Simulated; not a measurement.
# AlRh: a trial structure relaxed

Where does AlRh go from the start given, TbCu type (P4/mmm, No. 123)?

Computed with an electronic-structure code (DFT PBE, scalar-relativistic, plane waves, PAW, unless a step's input says otherwise).

### Step 1. The structure to begin with

Symmetry: P4/mmm, No. 123, tetragonal system. Conventional cell: a = 2.993 Å, b = 2.993 Å, c = 3.028 Å, α = 90.00°, β = 90.00°, γ = 90.00°. Al (site symmetry 4/mmm) is surrounded by 8 Rh at 2.60 Å. Rh (site symmetry 4/mmm) is surrounded by 8 Al at 2.60 Å.

As a file:

```cif
data_structure
_symmetry_space_group_name_H-M 'P4/mmm'
_symmetry_Int_Tables_number 123
_cell_length_a 2.9926
_cell_length_b 2.9926
_cell_length_c 3.0281
_cell_angle_alpha 90.000
_cell_angle_beta 90.000
_cell_angle_gamma 90.000
_cell_volume 27.12
loop_
_atom_site_label
_atom_site_type_symbol
_atom_site_symmetry_multiplicity
_atom_site_Wyckoff_symbol
_atom_site_fract_x
_atom_site_fract_y
_atom_site_fract_z
_atom_site_occupancy
Al1 Al 1 d 0.50000 0.50000 0.50000 1
Rh1 Rh 1 a 0.00000 0.00000 0.00000 1
```

### Step 2. Probe: one point at the start

The input, input.yaml:

```yaml
crystal:
  lattice:
    - [2.9926281305, 0.0, 0.0]
    - [0.0, 2.9926281305, 0.0]
    - [0.0, 0.0, 3.0281206829]
  atoms:
    - { symbol: Al, position: [0.5, 0.5, 0.5] }
    - { symbol: Rh, position: [0.0, 0.0, 0.0] }
basis:
  ecutwfc: 420
kpoints:
  mp_grid: { grid: [6, 6, 6] }
hamiltonian:
  xc: pbe
scf:
  occupations: { method: gaussian, width: 0.1 }
  lower_state_search: "off"
output:
  forces: true
  stress: true
  eigenvalues: true
```

Launch:

```console
> dft run input.yaml --threads 1 --pin off --max-ram 2560MiB --backend cpu --events-out ev --progress --plain --runs-dir out
```

The program printed, shortened:

```text
[...]
SCF converged after 6 iterations
Free energy (F): -6942.542134 eV
[...]
E sigma→0 (E₀):  -6942.540675 eV
Entropy (-TS):   -0.002918 eV (-1.459 meV/atom)
Fermi energy:    16.587685 eV
[...]
--- Forces (eV/Å), atoms counted from 1 ---
  atom   1  Al     0.00000000     0.00000000     0.00000000
  atom   2  Rh    -0.00000000     0.00000000     0.00000000
[...]
--- Stress (GPa, compression-positive) ---
        0.070801       0.000000       0.000000
        0.000000       0.070801       0.000000
        0.000000       0.000000      -1.485899
  P = ⅓ Tr σ = -0.4481 GPa (-4.481 kbar)
--- Band table (eV; the first three rows and the last of 40) ---
  k-point 0: bands = ["-62.2168", "-30.0961", "-30.0835", "-30.0835", "5.9136", "11.7767", "11.7776", "14.8745", "14.8745", "14.9411", "21.2795", "21.6406", "21.6406", "25.9527"]
[...]
```

It took 0.75 s on 1 thread of Intel Xeon Platinum 8488C (Sapphire Rapids), shared host; peak memory 0.33 GiB.

Read-out: pressure -0.4 GPa, largest force 0.00 eV/Å, gap on this mesh none (metal). The gap decides the next run's mesh: 18×18×18 points.

(Continued in part 2 of 3.)
